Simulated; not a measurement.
# K3Ti: a trial structure relaxed, part 3 of 4

Where does K3Ti go from the start given, Cu3Au (L1_2) type (Pm-3m, No. 221)?

DFT PBE, scalar-relativistic, plane waves, PAW. The steps go on from the part before.

## (4) The relaxation

input.yaml

```yaml
crystal:
  lattice:
    - [5.7604627876, 0.0, 0.0]
    - [0.0, 5.7604627876, 0.0]
    - [0.0, 0.0, 5.7604627876]
  atoms:
    - { symbol: K, position: [0.0, 0.5, 0.5] }
    - { symbol: K, position: [0.5, 0.0, 0.5] }
    - { symbol: K, position: [0.5, 0.5, 0.0] }
    - { symbol: Ti, position: [0.0, 0.0, 0.0] }
basis:
  ecutwfc: 420
kpoints:
  mp_grid: { grid: [8, 8, 8] }
hamiltonian:
  xc: pbe
scf:
  occupations: { method: gaussian, width: 0.1 }
output:
  forces: true
  stress: true
  eigenvalues: true
relax:
  adjacent_minimum: "off"
  f_tol: 0.01
  max_steps: 80
  cell: { stress_tol: 0.05 }
```

Run with:

```
> dft run input.yaml --threads 1 --pin off --max-ram 2560MiB --backend cpu --events-out ev --progress --plain --runs-dir out
```

The log of the run:

```text
Warning: RAYON_NUM_THREADS=1 ignored (pool sized by the plan → 1); use --threads N
Engine: dft, aarch64-unknown-linux-gnu
Pseudopotentials: kind: paw
Pseudopotential: K, paw, valence charge 9, recommended cutoff 420 eV (normal), K.paw
Pseudopotential: Ti, paw, valence charge 12, recommended cutoff 420 eV (normal), Ti.paw
Functional definition: PBE
  parameter kappa = 0.804
  parameter beta = 0.06672455060314922
  exchange = pbe_x(kappa = kappa, mu = beta*pi^2/3)
  correlation = pbe_c(beta = beta)
Crystal: 4 atoms, lattice volume = 191.149 Å³
Basis set: ecut = 420 eV, 3743 PW (Γ), exchange–correlation on 80×80×80 points (8 copies of the dense FFT grid, shifted against one another)
Bands: 24, of which v1, the nominal top of the filled ones, is band 20 counted from 1 (19 counted from 0)
Symmetry: 48 space group operations
Space group: Pm-3m (ITA 221), of the structure as read, at distance tolerance 5.8e-5 Å
k-points: 35 of 512
Non-local potential: K, projectors of the file, l = 0: 3, l = 1: 2, l = 2: 2
Non-local potential: Ti, projectors of the file, l = 0: 3, l = 1: 2, l = 2: 3, l = 3: 1
PAW form: soft (Blöchl's): semilocal exchange-correlation on the pseudo side does not see the compensation charge
PAW one-centre angular grid: K, 110 points (default); XC on 64 Gauss nodes
PAW one-centre angular grid: Ti, 590 points (default); XC on 64 Gauss nodes
Initial density: superposition of atomic densities (neutral atoms: chi_scale 0, normalization atom), corrected by the library's trained network
Initial wavefunctions: pseudopotential atomic-orbital guess
Functional: x = pbe(κ = 0.804, μ = 0.2195149727645171), c = pbe(β = 0.06672455060314922)
SCF iter   1: F=—  HF=-7108.775439 eV  |F-HF|=—  |Δ(HF+E_count)|=         —  Δρ=6.88e-3  dr2=1.23e-1  ethr=1.77e-3  ⟨swp⟩=5.9  Hψ=3965  notcnv=0
preconditioner: auto → Kerker (q_TF=auto, 2.093 Å⁻¹)  [metal: Δε(μ)=0.016 eV  Ē_g=1.125 eV  σ=0.100 eV  W_gap=0.09  n_scr=26 (ndim 8)  ℏωp=7.1 eV  f_vac=0.000  D(μ)=13.91/eV (n_scr^D=170)]
SCF iter   2: F=—  HF=-7108.774817 eV  |F-HF|=—  |Δ(HF+E_count)|=   6.22e-4  Δρ=4.46e-3  dr2=5.26e-2  ethr=3.16e-4  ⟨swp⟩=1.0  Hψ=1120  notcnv=0
SCF iter   3: F=—  HF=-7108.776673 eV  |F-HF|=—  |Δ(HF+E_count)|=   1.86e-3  Δρ=1.25e-3  dr2=5.00e-3  ethr=1.35e-4  ⟨swp⟩=2.0  Hψ=923  notcnv=0
SCF iter   4: F=—  HF=-7108.776610 eV  |F-HF|=—  |Δ(HF+E_count)|=   6.32e-5  Δρ=4.73e-4  dr2=3.98e-4  ethr=1.28e-5  ⟨swp⟩=2.0  Hψ=897  notcnv=0
SCF iter   5: F=—  HF=-7108.776737 eV  |F-HF|=—  |Δ(HF+E_count)|=   1.27e-4  Δρ=1.55e-4  dr2=8.43e-5  ethr=1.02e-6  ⟨swp⟩=2.0  Hψ=944  notcnv=0
SCF iter   6: F=—  HF=-7108.776693 eV  |F-HF|=—  |Δ(HF+E_count)|=   4.41e-5  Δρ=5.50e-5  dr2=8.80e-6  ethr=2.16e-7  ⟨swp⟩=2.0  Hψ=951  notcnv=0
SCF iter   7: F=—  HF=-7108.776692 eV  |F-HF|=—  |Δ(HF+E_count)|=   9.17e-7  Δρ=2.30e-5  dr2=1.90e-6  ethr=2.26e-8  ⟨swp⟩=2.0  Hψ=1440  notcnv=0
SCF iter   8: F=—  HF=-7108.776692 eV  |F-HF|=—  |Δ(HF+E_count)|=   6.69e-8  Δρ=9.05e-6  dr2=3.35e-7  ethr=4.87e-9  ⟨swp⟩=2.0  Hψ=897  notcnv=0
SCF iter   9: F=-7108.776692 eV  HF=-7108.776692 eV  |F-HF|=2.99e-9  |Δ(HF+E_count)|=   1.45e-8  Δρ=9.40e-7  dr2=3.96e-9  ethr=2.56e-10  ⟨swp⟩=4.1  Hψ=2532  notcnv=0
SCF 1 converged in 9 iterations: F = -7108.776692 eV  dr2 = 3.96e-9
relax step   1: F+E_penalty+E_count = -7108.77669206 eV  Δ(F+E_penalty+E_count) = +0.000e0 eV  max|allowed force component| = 1.495e-28 eV/Å  Δτ_max = 0.0000 Å  P = +0.264 GPa  Ω = 191.149 Å³  (9 SCF iters, dr2 threshold 1.00e-7 eV, accepted)
Crystal: 4 atoms, lattice volume = 192.719 Å³
Basis set: ecut = 420 eV, 3791 PW (Γ), exchange–correlation on 80×80×80 points (8 copies of the dense FFT grid, shifted against one another)
Initial density: handed on by an earlier stage of this run
Initial wavefunctions: those handed on with the density
iter 1 solved again at ethr=1.62e-6 eV; its pass at ethr=3.10e-3 eV (dr2=6.31e-4 eV) is discarded
SCF iter   1: F=—  HF=-7108.779050 eV  |F-HF|=—  |Δ(HF+E_count)|=         —  Δρ=5.18e-4  dr2=1.02e-3  ethr=1.62e-6  ⟨swp⟩=2.0  Hψ=4256  notcnv=0
eigensolver tolerance schedule calibrated: the retry pair's looser diagonalisation under-reported the residual by θ = 0.38 (0.12/decade); ethr = c·dr2/N_el runs at the constant in force after the calibration composes with the one it found (an armed cap, an earlier calibration), c = 7.3e-2
preconditioner: auto → Kerker (q_TF=auto, 2.090 Å⁻¹)  [metal: Δε(μ)=0.036 eV  Ē_g=1.113 eV  σ=0.100 eV  W_gap=0.20  n_scr=26 (ndim 8)  ℏωp=7.1 eV  f_vac=0.000  D(μ)=14.05/eV (n_scr^D=170)]
SCF iter   2: F=—  HF=-7108.779001 eV  |F-HF|=—  |Δ(HF+E_count)|=   4.85e-5  Δρ=2.08e-4  dr2=1.72e-4  ethr=1.62e-6  ⟨swp⟩=1.9  Hψ=881  notcnv=0
SCF iter   3: F=—  HF=-7108.778934 eV  |F-HF|=—  |Δ(HF+E_count)|=   6.70e-5  Δρ=2.84e-5  dr2=5.26e-6  ethr=3.24e-7  ⟨swp⟩=2.0  Hψ=899  notcnv=0
SCF iter   4: F=—  HF=-7108.778934 eV  |F-HF|=—  |Δ(HF+E_count)|=   5.60e-7  Δρ=1.04e-5  dr2=8.15e-7  ethr=9.88e-9  ⟨swp⟩=2.0  Hψ=957  notcnv=0
iter 5 did not close the SCF: its close was put off for the readings that it lacked (scf_convergence_deferred on its scf_iter line)
SCF iter   5: F=-7108.778934 eV  HF=-7108.778934 eV  |F-HF|=1.43e-9  |Δ(HF+E_count)|=   7.82e-8  Δρ=2.71e-6  dr2=1.03e-8  ethr=1.53e-9  ⟨swp⟩=1.9  Hψ=919  notcnv=0
SCF iter   6: F=-7108.778934 eV  HF=-7108.778934 eV  |F-HF|=1.08e-9  |Δ(HF+E_count)|=   5.82e-9  Δρ=1.11e-6  dr2=2.33e-9  ethr=1.93e-11  ⟨swp⟩=1.7  Hψ=2671  notcnv=0
SCF 2 converged in 6 iterations: F = -7108.778934 eV  dr2 = 2.33e-9
relax step   2: F+E_penalty+E_count = -7108.77893383 eV  Δ(F+E_penalty+E_count) = -2.242e-3 eV  max|allowed force component| = 9.861e-30 eV/Å  Δτ_max = 0.0000 Å  P = +0.198 GPa  Ω = 192.719 Å³  energy of the carried Pulay correction = -2.135e-5 eV  (6 SCF iters, dr2 threshold 1.75e-7 eV, accepted)
Crystal: 4 atoms, lattice volume = 197.582 Å³
Basis set: ecut = 420 eV, 3887 PW (Γ), exchange–correlation on 80×80×80 points (8 copies of the dense FFT grid, shifted against one another)
iter 1 solved again at ethr=2.12e-5 eV; its pass at ethr=3.10e-3 eV (dr2=8.26e-3 eV) is discarded
SCF iter   1: F=—  HF=-7108.782639 eV  |F-HF|=—  |Δ(HF+E_count)|=         —  Δρ=1.65e-3  dr2=1.09e-2  ethr=2.12e-5  ⟨swp⟩=1.7  Hψ=4237  notcnv=0
eigensolver tolerance schedule calibrated: the retry pair's looser diagonalisation under-reported the residual by θ = 0.24 (0.11/decade); ethr = c·dr2/N_el runs at the constant in force after the calibration composes with the one it found (an armed cap, an earlier calibration), c = 8.2e-2
preconditioner: auto → Kerker (q_TF=auto, 2.082 Å⁻¹)  [metal: Δε(μ)=0.035 eV  Ē_g=1.091 eV  σ=0.100 eV  W_gap=0.19  n_scr=26 (ndim 8)  ℏωp=7.0 eV  f_vac=0.000  D(μ)=14.93/eV (n_scr^D=170)]
SCF iter   2: F=—  HF=-7108.782129 eV  |F-HF|=—  |Δ(HF+E_count)|=   5.10e-4  Δρ=6.86e-4  dr2=1.95e-3  ethr=2.12e-5  ⟨swp⟩=1.7  Hψ=867  notcnv=0
SCF iter   3: F=—  HF=-7108.782014 eV  |F-HF|=—  |Δ(HF+E_count)|=   1.15e-4  Δρ=8.28e-5  dr2=4.61e-5  ethr=4.11e-6  ⟨swp⟩=2.0  Hψ=899  notcnv=0
SCF iter   4: F=—  HF=-7108.781956 eV  |F-HF|=—  |Δ(HF+E_count)|=   5.78e-5  Δρ=2.18e-5  dr2=4.84e-6  ethr=9.69e-8  ⟨swp⟩=2.0  Hψ=956  notcnv=0
iter 5 did not close the SCF: its close was put off for the readings that it lacked (scf_convergence_deferred on its scf_iter line)
SCF iter   5: F=-7108.781955 eV  HF=-7108.781955 eV  |F-HF|=1.16e-8  |Δ(HF+E_count)|=   4.35e-7  Δρ=6.71e-6  dr2=6.68e-8  ethr=1.02e-8  ⟨swp⟩=2.0  Hψ=991  notcnv=0
SCF iter   6: F=-7108.781955 eV  HF=-7108.781955 eV  |F-HF|=7.53e-9  |Δ(HF+E_count)|=   4.51e-8  Δρ=3.02e-6  dr2=1.72e-8  ethr=1.41e-10  ⟨swp⟩=2.1  Hψ=3038  notcnv=0
SCF 3 converged in 6 iterations: F = -7108.781955 eV  dr2 = 1.72e-8
relax step   3: F+E_penalty+E_count = -7108.78195544 eV  Δ(F+E_penalty+E_count) = -3.022e-3 eV  max|allowed force component| = 5.407e-30 eV/Å  Δτ_max = 0.0000 Å  P = +0.009 GPa  Ω = 197.582 Å³  energy of the carried Pulay correction = -8.640e-5 eV  (6 SCF iters, dr2 threshold 9.82e-8 eV, accepted)
Initial wavefunctions: pseudopotential atomic-orbital guess (no wavefunctions were taken with the density)
iter 1 solved again at ethr=3.25e-6 eV; its pass at ethr=3.10e-3 eV (dr2=1.27e-3 eV) is discarded
SCF iter   1: F=—  HF=-7108.781845 eV  |F-HF|=—  |Δ(HF+E_count)|=         —  Δρ=7.79e-5  dr2=3.45e-7  ethr=3.25e-6  ⟨swp⟩=2.7  Hψ=5366  notcnv=0
eigensolver tolerance schedule: the retry pair's looser diagonalisation over-reported the residual by 3666.60 of it (diagonalisation noise at an unbounded share of the residual, at the tolerance the schedule requests for it); recorded, not acted on — ethr = c·dr2/N_el stays at c = 1.0e-1
preconditioner: auto → Kerker (q_TF=auto, 2.082 Å⁻¹)  [metal: Δε(μ)=0.037 eV  Ē_g=1.101 eV  σ=0.100 eV  W_gap=0.20  n_scr=26 (ndim 8)  ℏωp=7.0 eV  f_vac=0.000  D(μ)=14.50/eV (n_scr^D=170)]
SCF iter   2: F=—  HF=-7108.781971 eV  |F-HF|=—  |Δ(HF+E_count)|=   1.26e-4  Δρ=3.93e-5  dr2=1.27e-7  ethr=8.85e-10  ⟨swp⟩=2.8  Hψ=1626  notcnv=0
SCF iter   3: F=—  HF=-7108.782026 eV  |F-HF|=—  |Δ(HF+E_count)|=   5.49e-5  Δρ=1.25e-5  dr2=3.43e-8  ethr=3.27e-10  ⟨swp⟩=2.0  Hψ=931  notcnv=0
SCF iter   4: F=—  HF=-7108.782032 eV  |F-HF|=—  |Δ(HF+E_count)|=   5.94e-6  Δρ=6.85e-7  dr2=1.12e-9  ethr=8.80e-11  ⟨swp⟩=2.0  Hψ=963  notcnv=0
SCF iter   5: F=—  HF=-7108.782032 eV  |F-HF|=—  |Δ(HF+E_count)|=   1.63e-9  Δρ=3.03e-7  dr2=3.02e-10  ethr=2.88e-12  ⟨swp⟩=2.0  Hψ=996  notcnv=0
SCF iter   6: F=-7108.782032 eV  HF=-7108.782032 eV  |F-HF|=1.46e-11  |Δ(HF+E_count)|=  3.82e-11  Δρ=8.12e-8  dr2=2.41e-11  ethr=1.00e-12  ⟨swp⟩=2.9  Hψ=2851  notcnv=0
SCF 4 converged in 6 iterations: F = -7108.782032 eV  dr2 = 2.41e-11
relax step   4: F+E_penalty+E_count = -7108.78203159 eV  Δ(F+E_penalty+E_count) = -7.614e-5 eV  max|allowed force component| = 8.415e-30 eV/Å  Δτ_max = 0.0000 Å  P = +0.009 GPa  Ω = 197.582 Å³  stress off target by 8.68e-3 GPa  SCF on the basis re-selected at this cell (its energy is not comparable with the rows above)  (6 SCF iters)
basis re-selected at this cell: Δ(F+E_penalty+E_count) = -7.614e-5 eV, ΔP = -0.000 GPa vs the last step (what re-selecting the basis moved, of the pressure what is left beyond the Pulay correction that the steps carried, after the strain that the cell walked since its last selection, with what the two solves' SCF thresholds leave and, on support functions, any second-order correction that the steps lacked; it is no measure of the basis error at this ecutwfc). This SCF's stress stands 8.68e-3 GPa from its target on what of the cell is left free (relax.cell.stress_tol is 5.00e-2 GPa) and its largest allowed force component is 8.41e-30 eV/Å (relax.f_tol is 1.00e-2 eV/Å): within both
SCF converged after 6 iterations
Free energy (F): -7108.782032 eV
Harris-Foulkes:  -7108.782032 eV  (|F-HF|=1.46e-11)
Internal energy: -7108.709522 eV  (E = F + TS)
E sigma→0 (E₀):  -7108.745777 eV
Entropy (-TS):   -0.072509 eV (-18.127 meV/atom)
Fermi energy:    3.339792 eV
--- Per-component energies (eV) ---
  E_band       = -654.560397
  E_kinetic    = 1025.406587
  E_local      = -3378.842437  (includes V_loc(G=0)·N_el)
  E_nonlocal   = 52.274239
  E_hartree    = 1256.343199
  E_xc         = -495.294475
  E_vxc        = -606.362769  (∫ρ·V_xc dr)
  E_paw        = -3394.679900  (= ΣΔE_a)
  E_vpaw       = -259.722347  (= ΣTr[D̂ρ^β])
  E_aug_tail   = 0.000112  (compensation charges beyond the density's cutoff)
  E_ewald      = -2173.916847
  E_smearing   = -0.072509  (= −TS)
  E_closure    = 0.000000  (closes the sum)
  Σ components = -7108.782032   (vs F -7108.782032, Δ=0.00e0)
--- Forces (eV/Å), atoms counted from 1 ---
  atom   1  K      0.00000000     0.00000000     0.00000000
  atom   2  K      0.00000000     0.00000000     0.00000000
  atom   3  K     -0.00000000     0.00000000    -0.00000000
  atom   4  Ti    -0.00000000     0.00000000    -0.00000000
  max |Σ_I F_I| component: 1.68e-29 eV/Å
--- Stress (GPa, compression-positive) ---
        0.008681      -0.000000       0.000000
       -0.000000       0.008681       0.000000
        0.000000       0.000000       0.008681
  P = ⅓ Tr σ = 0.0087 GPa (0.087 kbar)
--- Band table (eV; the first three rows and the last of 35) ---
  k-point 0: bands = ["-54.4285", "-30.6971", "-30.6971", "-30.6971", "-28.2007", "-28.1777", "-28.1777", "-11.8033", "-11.8033", "-11.8033", "-11.6424", "-11.6424", "-11.6424", "-11.6202", "-11.6202", "-11.6202", "0.4238", "3.1008", "3.1008", "3.4618", "3.4618", "3.4618", "3.7882", "5.0565"]
  k-point 1: bands = ["-54.4285", "-30.6971", "-30.6971", "-30.6971", "-28.1999", "-28.1785", "-28.1777", "-11.8002", "-11.8002", "-11.7984", "-11.6436", "-11.6436", "-11.6429", "-11.6267", "-11.6221", "-11.6221", "0.5017", "3.0879", "3.1217", "3.4616", "3.4616", "3.4677", "3.7046", "4.8066"]
  k-point 2: bands = ["-54.4285", "-30.6971", "-30.6971", "-30.6971", "-28.1978", "-28.1806", "-28.1777", "-11.7923", "-11.7923", "-11.7847", "-11.6480", "-11.6480", "-11.6443", "-11.6442", "-11.6259", "-11.6259", "0.7276", "2.8906", "3.1726", "3.4611", "3.4611", "3.4820", "3.5548", "4.6436"]
  k-point 34: bands = ["-54.4285", "-30.6971", "-30.6971", "-30.6971", "-28.1852", "-28.1852", "-28.1852", "-11.9017", "-11.7340", "-11.7340", "-11.7340", "-11.6798", "-11.6798", "-11.5872", "-11.5872", "-11.5872", "2.2493", "3.0890", "3.0890", "3.0890", "3.6158", "3.6158", "3.9556", "3.9556"]
--- Relaxed structure (3 steps of the walk, 3 accepted, 1 SCFs on fresh bases) ---
  F+E_penalty+E_count = -7108.78203159 eV   max|allowed force component| = 8.415e-30 eV/Å   (the final SCF, on the basis selected at the relaxed cell)
  cell:  # Å, volume = 197.5822 Å³
    - [5.824374462384942, -6.540137102814988e-34, 9.62964972193618e-35]
    - [-1.1675950287847616e-33, 5.82437446238494, 6.419766481290786e-35]
    - [-1.6049416203226962e-34, 6.419766481290786e-35, 5.824374462384942]
  atoms:
    - { symbol: K, position: [-3.5523197378872796e-35, 0.5000000000000001, 0.5] }
    - { symbol: K, position: [0.5, -2.4378664867696955e-36, 0.5] }
    - { symbol: K, position: [0.5, 0.5000000000000001, 2.0895998442908897e-36] }
    - { symbol: Ti, position: [3.6916263940476503e-35, 1.7413332048934092e-36, 6.965332828898658e-37] }
```

It took 42 s on 1 thread of Arm Neoverse V1, shared host; peak memory 0.46 GiB.

The steps of the relaxation:

```
step  energy from step 1 (eV/cell)  largest force component (eV/Å)  pressure (GPa)  volume (Å³)
   1                        0.0000                          0.0000            0.26       191.15
   2                       -0.0022                          0.0000            0.20       192.72
   3                       -0.0053                          0.0000            0.01       197.58
   4                       -0.0053                          0.0000            0.01       197.58
```

Step 1 is the start. Step 4 repeats the geometry before it on a plane-wave basis chosen anew for that cell, so its energy need not be comparable with the rows above.

|  | before | after | change |
| --- | --- | --- | --- |
| a (Å) | 5.760 | 5.824 | +1.1 % |
| b (Å) | 5.760 | 5.824 | +1.1 % |
| c (Å) | 5.760 | 5.824 | +1.1 % |
| volume (Å³/atom) | 47.79 | 49.40 | +3.4 % |
| shortest distance (Å) | 4.073 | 4.118 | +1.1 % |
| space group (0.01 Å) | Pm-3m | Pm-3m | same |

Forces and stress were held to the start's 48 operations: a distortion of lower symmetry was not tested.

## (5) Stability test: the unmoved cell on a coarse mesh

input.yaml

```yaml
crystal:
  lattice:
    - [0.0, 5.8243744624, 0.0]
    - [0.0, 0.0, 5.8243744624]
    - [11.6487489248, 0.0, 0.0]
  atoms:
    - { symbol: K, position: [0.5, 0.5, 0.5] }
    - { symbol: K, position: [0.5, 0.5, 1.0] }
    - { symbol: K, position: [0.0, 0.5, 0.25] }
    - { symbol: K, position: [0.0, 0.5, 0.75] }
    - { symbol: K, position: [0.5, 0.0, 0.25] }
    - { symbol: K, position: [0.5, 0.0, 0.75] }
    - { symbol: Ti, position: [0.0, 0.0, 0.0] }
    - { symbol: Ti, position: [0.0, 0.0, 0.5] }
basis:
  ecutwfc: 420
kpoints:
  mp_grid: { grid: [4, 4, 2] }
hamiltonian:
  xc: pbe
scf:
  occupations: { method: gaussian, width: 0.1 }
output:
  forces: true
  stress: true
  eigenvalues: true
```

Run with:

```
> dft run input.yaml --threads 1 --pin off --max-ram 2560MiB --backend cpu --events-out ev --progress --plain --runs-dir out
```

The log of the run, shortened:

```text
Warning: RAYON_NUM_THREADS=1 ignored (pool sized by the plan → 1); use --threads N
[...]
[... 4 set-up lines as earlier in the session ...]
[...]
Crystal: 8 atoms, lattice volume = 395.164 Å³
[...]
  atom   5  K      0.00000000     0.00000000     0.00000000
  atom   6  K      0.00000000     0.00000000     0.00000000
  atom   7  Ti     0.00000000     0.00000000    -0.00000000
  atom   8  Ti    -0.00000000     0.00000000    -0.00000000
[...]
--- Stress (GPa, compression-positive) ---
        0.028176       0.000000       0.000000
        0.000000       0.028172      -0.000000
        0.000000       0.000000       0.028172
  P = ⅓ Tr σ = 0.0282 GPa (0.282 kbar)
--- Band table (eV; the first three rows and the last of 12) ---
[...]
```

Wall time 21 s (1 thread of Arm Neoverse V1, shared host); peak memory 0.59 GiB.

The cell is 2 times the relaxed one, so that distortions of longer period can show.

[end of part 3 of 4]
